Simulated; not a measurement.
# Os: from a guess to a relaxed structure, part 2 of 2

The task: take a trial cell of Os to zero force and stress.

DFT PBE, scalar-relativistic, plane waves, PAW. Earlier steps stand in the parts before.

## Step 4: Spin check on a coarse mesh

input.yaml reads:

```yaml
crystal:
  lattice:
    - [2.6742277984, 0.0, 0.0]
    - [-1.3371138992, 2.3159492089, 0.0]
    - [0.0, 0.0, 5.6373726311]
  atoms:
    - { symbol: Os, position: [0.0, 0.0, 0.2962881929], spin: 1.0 }
    - { symbol: Os, position: [0.0, 0.0, 0.7037118071], spin: 1.0 }
basis:
  ecutwfc: 420
kpoints:
  mp_grid: { grid: [6, 6, 4] }
hamiltonian:
  xc: pbe
scf:
  occupations: { method: gaussian, width: 0.1 }
  lower_state_search: "off"
output:
  forces: true
  stress: true
  eigenvalues: true
  populations: true
magnetization:
  spin_polarized: true
```

Run with:

```sh
dft run input.yaml --threads 1 --pin off --max-ram 2560MiB --backend cpu --events-out ev --progress --plain --runs-dir out
```

Output (excerpt; [...] marks lines left out):

```text
[...]
SCF converged after 15 iterations
Magnetization: -0.0000 μB (16.0000 up, 16.0000 down)
Absolute magnetization: 0.0000 μB (∫|ρ↑−ρ↓|, with the PAW one-centre terms)
Spin contamination: 0.0000 ħ² per cell (⟨S²⟩ above its minimum at these occupations)
Per-site moments (μB) at R_I (Å): [(-7.306293449588595e-7, 0.9474294769314068), (-7.306293449518356e-7, 0.9474294769314068)]
Free energy (F): -22766.964668 eV
[...]
E sigma→0 (E₀):  -22766.958188 eV
Entropy (-TS):   -0.012961 eV (-6.480 meV/atom)
Fermi energy:    19.960590 eV
[...]
--- Forces (eV/Å), atoms counted from 1 ---
  atom   1  Os     0.00000000     0.00000000    -0.00072719
  atom   2  Os     0.00000000    -0.00000000     0.00072719
[...]
--- Stress (GPa, compression-positive) ---
       -0.038429       0.000000      -0.000000
        0.000000      -0.038429       0.000000
       -0.000000       0.000000      -0.102558
  P = ⅓ Tr σ = -0.0598 GPa (-0.598 kbar)
--- Band table (eV; the first three rows and the last of 42) ---
  k-point 0 ↑: bands = ["-66.4022", "-66.2762", "-26.5612", "-25.3435", "-25.3435", "-25.2741", "-25.2123", "-25.2123", "10.5160", "13.1276", "14.2321", "17.3679", "17.3679", "18.0934", "18.0934", "18.5841", "19.2839", "19.2839", "22.3093", "22.3093", "23.3316"]
[...]
--- Löwdin populations: 2 sites ---
  site symbol       q [e]    m [muB]
     0     Os     15.8591    -0.0000
     1     Os     15.8591    -0.0000
  spilling = 0.008809 (of n_electrons = 32.000000)
```

It took 2.7 s on 1 thread of Arm Neoverse V2, shared host; peak memory 0.27 GiB.

Site by site:

| atom | Löwdin electrons |
| --- | --- |
| Os1 | 15.86 |
| Os2 | 15.86 |

The Löwdin counts miss 0.28 of the 32 electrons, which the atomic orbitals do not span, so they are no charges.

The same cell is solved with trial moments on Os. The largest site moment that stays is 0.00 μB and the cell's total 0.00 μB. The workflow keeps spin only above 0.25 μB on a site, so the next run goes without spin.

## Step 5: Relaxation on the finer mesh

The end of the coarse run is made exact in the group found at a tolerance of 0.06 Å and reduced to its primitive cell.

input.yaml reads:

```yaml
crystal:
  lattice:
    - [2.6742277984, 0.0, 0.0]
    - [-1.3371138992, 2.3159492089, 0.0]
    - [0.0, 0.0, 5.6373726311]
  atoms:
    - { symbol: Os, position: [0.0, 0.0, 0.2962881929] }
    - { symbol: Os, position: [0.0, 0.0, 0.7037118071] }
basis:
  ecutwfc: 420
kpoints:
  mp_grid: { grid: [24, 24, 10] }
hamiltonian:
  xc: pbe
scf:
  occupations: { method: gaussian, width: 0.1 }
output:
  forces: true
  stress: true
  eigenvalues: true
relax:
  adjacent_minimum: "off"
  f_tol: 0.01
  max_steps: 80
  cell: { stress_tol: 0.05 }
```

Run with:

```sh
dft run input.yaml --threads 1 --pin off --max-ram 2560MiB --backend cpu --events-out ev --progress --plain --runs-dir out
```

Output (excerpt; [...] marks lines left out):

```text
Warning: RAYON_NUM_THREADS=1 ignored (pool sized by the plan → 1); use --threads N
[...]
[... 3 set-up lines as earlier in the session ...]
[...]
Crystal: 2 atoms, lattice volume = 34.914 Å³
Basis set: ecut = 420 eV, 697 PW (Γ), exchange–correlation on 36×36×80 points (8 copies of the dense FFT grid, shifted against one another)
Bands: 20, of which v1, the nominal top of the filled ones, is band 16 counted from 1 (15 counted from 0)
[... 1 set-up line as earlier in the session ...]
Space group: P6/mmm (ITA 191), of the structure as read, at distance tolerance 3.3e-5 Å
k-points: 366 of 5760
[...]
SCF iter   1: F=—  HF=-22766.991837 eV  |F-HF|=—  |Δ(HF+E_count)|=         —  Δρ=8.82e-3  dr2=6.86e-2  ethr=1.77e-3  ⟨swp⟩=4.9  Hψ=29295  notcnv=0
[...]
        0.000000       0.015628       0.000000
        0.000000       0.000000       0.042375
  P = ⅓ Tr σ = 0.0245 GPa (0.245 kbar)
--- Band table (eV; the first three rows and the last of 366) ---
  k-point 0: bands = ["-66.3241", "-66.1996", "-26.4943", "-25.2525", "-25.2525", "-25.2184", "-25.1228", "-25.1228", "10.5995", "13.2131", "14.2818", "17.4675", "17.4675", "18.1870", "18.1870", "18.6329", "19.3759", "19.3759", "22.3824", "22.3824"]
[...]
--- Relaxed structure (3 steps of the walk, 2 accepted, 1 SCFs on fresh bases) ---
  F+E_penalty+E_count = -22766.97712366 eV   max|allowed force component| = 9.836e-3 eV/Å   (the final SCF, on the basis selected at the relaxed cell)
  cell:  # Å, volume = 34.8092 Å³
    - [2.6722712175743317, -2.1010814916646137e-34, 1.1294071143736719e-19]
    - [-1.3361356087871659, 2.314254760221344, -5.647035571868359e-20]
    - [2.3808326126061016e-19, 0.0, 5.628630396695148]
  atoms:
    - { symbol: Os, position: [2.1437954965623932e-20, -2.7719806879145487e-35, 0.29573859377692635] }
    - { symbol: Os, position: [-2.1437954965623932e-20, 2.7719806879145487e-35, 0.7042614062230739] }
```

Wall time 43 s (1 thread of Arm Neoverse V2, shared host); peak memory 0.48 GiB.

Step by step:

```
step  E - E(step 1) (eV/cell)  largest force component (eV/Å)  pressure (GPa)  volume (Å³)
   1                   0.0000                          0.0503           -0.24        34.91
   2                  -0.0001                          0.0054            0.64        34.68
   3                  -0.0002                          0.0098            0.02        34.81
   4                  -0.0002                          0.0098            0.02        34.81
```

Step 1 is the start. Step 4 repeats the geometry before it on a plane-wave basis chosen anew for that cell, so its energy need not be comparable with the rows above. Step 2 was tried and not accepted.

|  | before | after | change |
| --- | --- | --- | --- |
| a (Å) | 2.674 | 2.672 | -0.1 % |
| b (Å) | 2.674 | 2.672 | -0.1 % |
| c (Å) | 5.637 | 5.629 | -0.2 % |
| volume (Å³/atom) | 17.46 | 17.40 | -0.3 % |
| shortest distance (Å) | 2.297 | 2.299 | +0.1 % |
| space group (0.01 Å) | P6/mmm | P6/mmm | same |

The run keeps the 24 symmetry operations of the start, so it could not have lowered the symmetry.

## Step 6: Summary of results

The summary covers parts 1 to 2. Changes of volume or cell count from the first structure of part 1.

| quantity | value |
| --- | --- |
| symmetry at the end (tolerance 0.05 Å) | space group P6/mmm (No. 191) |
| conventional cell | a = 2.672 Å, b = 2.672 Å, c = 5.629 Å, α = 90.00°, β = 90.00°, γ = 120.00° |
| volume | 17.40 Å³/atom |
| energy over the standard state | +1.06 eV/atom |
| gap on the mesh | none (metal) |

In words: The space group P6/mmm (No. 191) is kept, and the volume per atom shrinks by 35.0 % from the first guess. It lies above the element's standard state, so it is metastable at best. No finished test with a distortion of lower symmetry is shown, so the end may be a saddle point. The runs treat Os without spin-orbit coupling. Where forces pass 15 eV/Å atoms stand far too close, the PAW spheres overlap strongly and those numbers are rough. Other magnetic orders were not searched.
